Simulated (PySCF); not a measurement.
# C6H9O+: a tour of settings, part 2 of 3

PySCF 2.14.0. Atoms count from 0. The steps go on from the part before.

## 5. Indirect couplings: PBE/6-311G**

What the job is given:

```
{"job": {"kind": "j", "xc": "PBE", "basis": "6-311G**"}, "charge": 1, "multiplicity": 1}
C      2.479907    -0.016359     0.015340
O      1.313637     0.784689    -0.098306
C      0.169458     0.301015     0.477766
C     -0.925011     1.282734     0.588187
C     -2.149420     0.679718     0.384273
C     -1.956287    -0.646172     0.033365
C     -0.543876    -0.959450    -0.118359
H      2.751684    -0.184197     1.060515
H      2.355840    -0.976289    -0.492119
H      3.268832     0.551525    -0.471457
H      0.363529     0.014864     1.540266
H     -0.745923     2.326618     0.789326
H     -3.105124     1.162683     0.493325
H     -2.740210    -1.381752    -0.063320
H     -0.270630    -0.996450    -1.180148
H     -0.274004    -1.934233     0.297419
```

Level: PBE/6-311G** indirect spin-spin coupling, non-relativistic, gas phase.

Log:

```text
coarse grid: 13184 points
cycle   1  E = -308.5479142339  dE =  1.073e+00  |g| = 6.428e-01  |ddm| = 3.231e+00
cycle   2  E = -306.8859556632  dE =  1.662e+00  |g| = 2.297e+00  |ddm| = 2.162e+00
cycle   3  E = -308.5598816844  dE = -1.674e+00  |g| = 5.094e-01  |ddm| = 2.048e+00
cycle   4  E = -308.6223689833  dE = -6.249e-02  |g| = 1.853e-01  |ddm| = 4.642e-01
cycle   5  E = -308.6177734372  dE =  4.596e-03  |g| = 2.116e-01  |ddm| = 2.452e-01
cycle   6  E = -308.6301952657  dE = -1.242e-02  |g| = 5.658e-02  |ddm| = 1.995e-01
cycle   7  E = -308.6309278324  dE = -7.326e-04  |g| = 2.565e-02  |ddm| = 5.920e-02
cycle   8  E = -308.6311131097  dE = -1.853e-04  |g| = 4.792e-03  |ddm| = 2.639e-02
cycle   9  E = -308.6311182361  dE = -5.126e-06  |g| = 1.189e-03  |ddm| = 5.110e-03
final grid: 126808 points
cycle  10  E = -308.6274330960  dE = -1.352e-05  |g| = 2.056e-02  |ddm| = 4.919e-02
cycle  11  E = -308.6269128488  dE =  5.202e-04  |g| = 5.180e-02  |ddm| = 6.125e-02
cycle  12  E = -308.6274852329  dE = -5.724e-04  |g| = 1.133e-02  |ddm| = 5.813e-02
cycle  13  E = -308.6275212165  dE = -3.598e-05  |g| = 1.827e-03  |ddm| = 1.249e-02
cycle  14  E = -308.6275216623  dE = -4.459e-07  |g| = 1.102e-03  |ddm| = 1.907e-03
cycle  15  E = -308.6275220015  dE = -3.391e-07  |g| = 3.301e-04  |ddm| = 1.003e-03
cycle  16  E = -308.6275220332  dE = -3.170e-08  |g| = 6.268e-05  |ddm| = 3.638e-04
cycle  17  E = -308.6275220343  dE = -1.121e-09  |g| = 1.191e-05  |ddm| = 7.085e-05
cycle  18  E = -308.6275220343  dE = -3.342e-11  |g| = 4.877e-06  |ddm| = 1.395e-05
converged SCF energy = -308.6275220343

Indirect spin-spin couplings (Hz)
  i      j    bonds     total        FC       PSO       DSO        SD
  0 C    1 O    1     26.963    27.855    -0.778    -0.115         -
  0 C    2 C    2     -2.315    -1.939    -0.349    -0.028         -
  0 C    3 C    3      3.981     4.069    -0.001    -0.087         -
  0 C    4 C    4      0.302     0.325     0.053    -0.077         -
  0 C    5 C    4     -0.265    -0.217     0.015    -0.063         -
  0 C    6 C    3      0.822     0.833    -0.015     0.004         -
  0 C    7 H    1    126.046   125.110     0.171     0.765         -
  0 C    8 H    1    125.296   124.295     0.215     0.786         -
  0 C    9 H    1    135.537   134.750     0.071     0.716         -
  0 C   10 H    3      5.454     5.452    -0.038     0.040         -
  0 C   11 H    4     -0.194    -0.128     0.237    -0.303         -
  0 C   12 H    5      0.512     0.569     0.251    -0.308         -
  0 C   15 H    4     -0.468    -0.445    -0.047     0.025         -
  1 O    2 C    1     32.051    29.450     2.759    -0.158         -
  1 O    3 C    2    -10.594   -12.197     1.617    -0.014         -
  1 O    4 C    3     -1.725    -1.798     0.037     0.036         -
  1 O    5 C    3      0.447    -0.614     1.024     0.037         -
  1 O    6 C    2      1.411     0.175     1.237    -0.001         -
  1 O    7 H    2     -1.508    -1.190    -0.454     0.136         -
  1 O    8 H    2     -0.491    -0.118    -0.499     0.126         -
  1 O    9 H    2    -13.971   -13.407    -0.616     0.052         -
  1 O   10 H    2     -8.927    -8.438    -0.564     0.076         -
  1 O   11 H    3     -0.261    -0.472     0.245    -0.034         -
  1 O   12 H    4     -0.458    -0.572    -0.070     0.184         -
  1 O   14 H    3     -1.452    -1.365    -0.004    -0.084         -
  1 O   15 H    3     -1.182    -1.309    -0.006     0.133         -
  2 C    3 C    1     40.261    43.894    -3.919     0.286         -
  2 C    4 C    2      6.813     7.115    -0.332     0.029         -
  2 C    5 C    2      3.943     3.988    -0.097     0.052         -
  2 C    6 C    1     25.579    26.223    -0.940     0.296         -
  2 C    7 H    3      2.798     2.882    -0.109     0.025         -
  2 C    8 H    3      2.325     2.424    -0.107     0.008         -
  2 C    9 H    3     13.340    13.470     0.427    -0.557         -
  2 C   10 H    1    118.589   117.160     0.032     1.397         -
  2 C   11 H    2      3.916     4.472    -0.371    -0.184         -
  2 C   12 H    3      8.185     8.326     0.308    -0.449         -
  2 C   13 H    3      7.983     7.998     0.390    -0.405         -
  2 C   14 H    2     -6.827    -6.908    -0.073     0.154         -
  2 C   15 H    2      0.405     0.492    -0.062    -0.025         -
  3 C    4 C    1     51.999    59.025    -7.240     0.214         -
  3 C    5 C    2      4.643     3.654     0.996    -0.007         -
  3 C    6 C    2      6.718     7.090    -0.396     0.025         -
  3 C    7 H    4      0.302     0.368     0.148    -0.214         -
  3 C    8 H    4      0.826     0.887     0.242    -0.303         -
  3 C   10 H    2     -0.356    -0.315    -0.148     0.108         -
  3 C   11 H    1    162.278   163.121    -1.633     0.790         -
  3 C   12 H    2      4.866     6.134    -0.823    -0.445         -
  3 C   13 H    3      6.719     7.054     0.227    -0.562         -
  3 C   14 H    3      2.661     2.737     0.124    -0.199         -
  3 C   15 H    3      4.372     4.526     0.277    -0.431         -
  4 C    5 C    1     47.578    54.586    -7.216     0.207         -
  4 C    6 C    2      0.801     1.226    -0.419    -0.006         -
  4 C    7 H    5     -0.753    -0.674     0.164    -0.244         -
  4 C    8 H    5     -0.987    -0.904     0.152    -0.235         -
  4 C    9 H    5      0.200     0.274     0.214    -0.289         -
  4 C   10 H    3     -7.262    -7.062    -0.038    -0.162         -
  4 C   11 H    2      5.345     6.492    -0.711    -0.436         -
  4 C   12 H    1    162.296   161.544    -0.066     0.818         -
  4 C   13 H    2      4.152     5.341    -0.757    -0.432         -
  4 C   14 H    3     -0.899    -0.665     0.037    -0.271         -
  4 C   15 H    3      5.875     6.129     0.206    -0.460         -
  5 C    6 C    1     33.643    38.289    -4.866     0.220         -
  5 C    7 H    5      0.679     0.746     0.153    -0.221         -
  5 C    8 H    5      0.858     0.936     0.065    -0.143         -
  5 C   10 H    3     10.038    10.053     0.087    -0.102         -
  5 C   11 H    3      9.379     9.696     0.249    -0.566         -
  5 C   12 H    2      4.608     5.932    -0.861    -0.463         -
  5 C   13 H    1    158.872   159.569    -1.408     0.712         -
  5 C   14 H    2     -4.255    -4.030    -0.113    -0.112         -
  5 C   15 H    2     -3.303    -2.612    -0.510    -0.181         -
  6 C    7 H    4     -1.072    -1.047     0.060    -0.086         -
  6 C    8 H    4     -2.348    -2.391    -0.240     0.283         -
  6 C    9 H    4     -0.211    -0.144     0.220    -0.287         -
  6 C   10 H    2    -18.053   -18.124    -0.058     0.129         -
  6 C   11 H    3      4.154     4.256     0.384    -0.486         -
  6 C   12 H    3      6.387     6.613     0.304    -0.530         -
  6 C   13 H    2      4.269     4.975    -0.359    -0.347         -
  6 C   14 H    1    129.848   128.122     0.713     1.012         -
  6 C   15 H    1    124.467   122.925     0.625     0.917         -
  7 H    8 H    2     -8.397    -8.106     2.188    -2.480         -
  7 H    9 H    2    -11.583   -11.245     2.254    -2.592         -
  7 H   10 H    4     -6.270    -6.516    -1.437     1.683         -
  7 H   11 H    5     -0.764    -0.631     0.588    -0.721         -
  7 H   13 H    6     -0.973    -0.821     0.760    -0.913         -
  7 H   14 H    5      0.464     0.640     0.780    -0.956         -
  7 H   15 H    5      1.225     1.235    -0.106     0.097         -
  8 H    9 H    2    -10.379   -10.051     2.248    -2.576         -
  8 H   10 H    4     -7.188    -7.065     0.337    -0.459         -
  8 H   11 H    5     -1.023    -0.799     1.152    -1.377         -
  8 H   13 H    6     -1.156    -1.051     0.543    -0.648         -
  8 H   14 H    5      1.450     1.210    -1.365     1.605         -
  8 H   15 H    5      3.041     2.874    -1.024     1.190         -
  9 H   10 H    4     -0.901    -0.573     1.413    -1.740         -
  9 H   11 H    5     -0.190    -0.032     0.665    -0.824         -
  9 H   13 H    6     -0.159     0.026     0.904    -1.088         -
  9 H   14 H    5     -0.228    -0.076     0.541    -0.694         -
  9 H   15 H    5     -0.288    -0.085     0.940    -1.143         -
 10 H   11 H    3     -5.119    -4.976     0.870    -1.012         -
 10 H   12 H    4      0.928     1.224     1.264    -1.560         -
 10 H   13 H    4    -11.347   -11.094     1.120    -1.373         -
 10 H   14 H    3     -3.455    -3.096     1.904    -2.263         -
 10 H   15 H    3      5.572     5.466    -0.508     0.614         -
 11 H   12 H    3      3.282     3.532     0.706    -0.956         -
 11 H   13 H    4      1.069     1.553     1.633    -2.116         -
 11 H   14 H    4     -3.938    -3.659     1.345    -1.625         -
 11 H   15 H    4     -0.342     0.010     1.683    -2.034         -
 12 H   13 H    3      3.452     3.721     0.696    -0.966         -
 12 H   14 H    4     -0.524    -0.193     1.399    -1.730         -
 12 H   15 H    4     -1.163    -0.799     1.584    -1.948         -
 13 H   14 H    3      0.074     0.309     1.080    -1.315         -
 13 H   15 H    3      4.262     4.402     0.416    -0.556         -
 14 H   15 H    2    -25.258   -25.203     1.756    -1.810         -
```

Wall time 86 s (1 thread of Intel Xeon at 2.50GHz, shared host); peak memory 0.69 GiB.

This basis has no tight s functions, so the Fermi-contact terms are rough.

A choice of the couplings up to four bonds, sorted by the number of bonds, with means over like pairs; isotopes 13C, 1H, 17O:

| pair | bonds | J (Hz) | Fermi contact (Hz) | dihedral (°) |
| --- | --- | --- | --- | --- |
| C4–H12 | 1 | 162.3 | 161.5 | – |
| C3–H11 | 1 | 162.3 | 163.1 | – |
| C5–H13 | 1 | 158.9 | 159.6 | – |
| C6–H14 | 1 | 129.8 | 128.1 | – |
| C0–H7 | 1 | 129.0 | 128.1 | – |
| C6–H15 | 1 | 124.5 | 122.9 | – |
| C2–H10 | 1 | 118.6 | 117.2 | – |
| C3–C4 | 1 | 52.0 | 59.0 | – |
| C4–C5 | 1 | 47.6 | 54.6 | – |
| H14–H15 | 2 | -25.3 | -25.2 | – |
| C6–H10 | 2 | -18.1 | -18.1 | – |
| O1–C3 | 2 | -10.6 | -12.2 | – |
| H7–H8 | 2 | -10.1 | -9.8 | – |
| O1–H10 | 2 | -8.9 | -8.4 | – |
| C2–H14 | 2 | -6.8 | -6.9 | – |
| C2–C4 | 2 | 6.8 | 7.1 | – |
| C3–C6 | 2 | 6.7 | 7.1 | – |
| C4–H11 | 2 | 5.3 | 6.5 | – |
| C5–H10 | 3 | 10.0 | 10.1 | 94 |
| C5–H11 | 3 | 9.4 | 9.7 | 174 |
| C2–H12 | 3 | 8.2 | 8.3 | 175 |
| C2–H13 | 3 | 8.0 | 8.0 | -165 |
| C4–H10 | 3 | -7.3 | -7.1 | -96 |
| C3–H13 | 3 | 6.7 | 7.1 | 172 |
| C6–H12 | 3 | 6.4 | 6.6 | 176 |
| C2–H7 | 3 | 6.2 | 6.3 | – |
| C4–H15 | 3 | 5.9 | 6.1 | 139 |
| H10–H13 | 4 | -11.3 | -11.1 | – |
| H7–H10 | 4 | -4.8 | -4.7 | – |
| H11–H14 | 4 | -3.9 | -3.7 | – |
| C6–H7 | 4 | -1.2 | -1.2 | – |
| H12–H15 | 4 | -1.2 | -0.8 | – |
| H11–H13 | 4 | 1.1 | 1.6 | – |

The spin-dipole term was not solved, so all couplings lack that part.

The response was solved for the nuclei of C, H alone, so couplings that need other nuclei can be missing.

Quadrupole couplings from the field gradients of the same density:

| atom | isotope | eQq/h (MHz) | η |
| --- | --- | --- | --- |
| O1 | 17O | -11.8 | 0.78 |

(Part 2 of 3 ends here.)
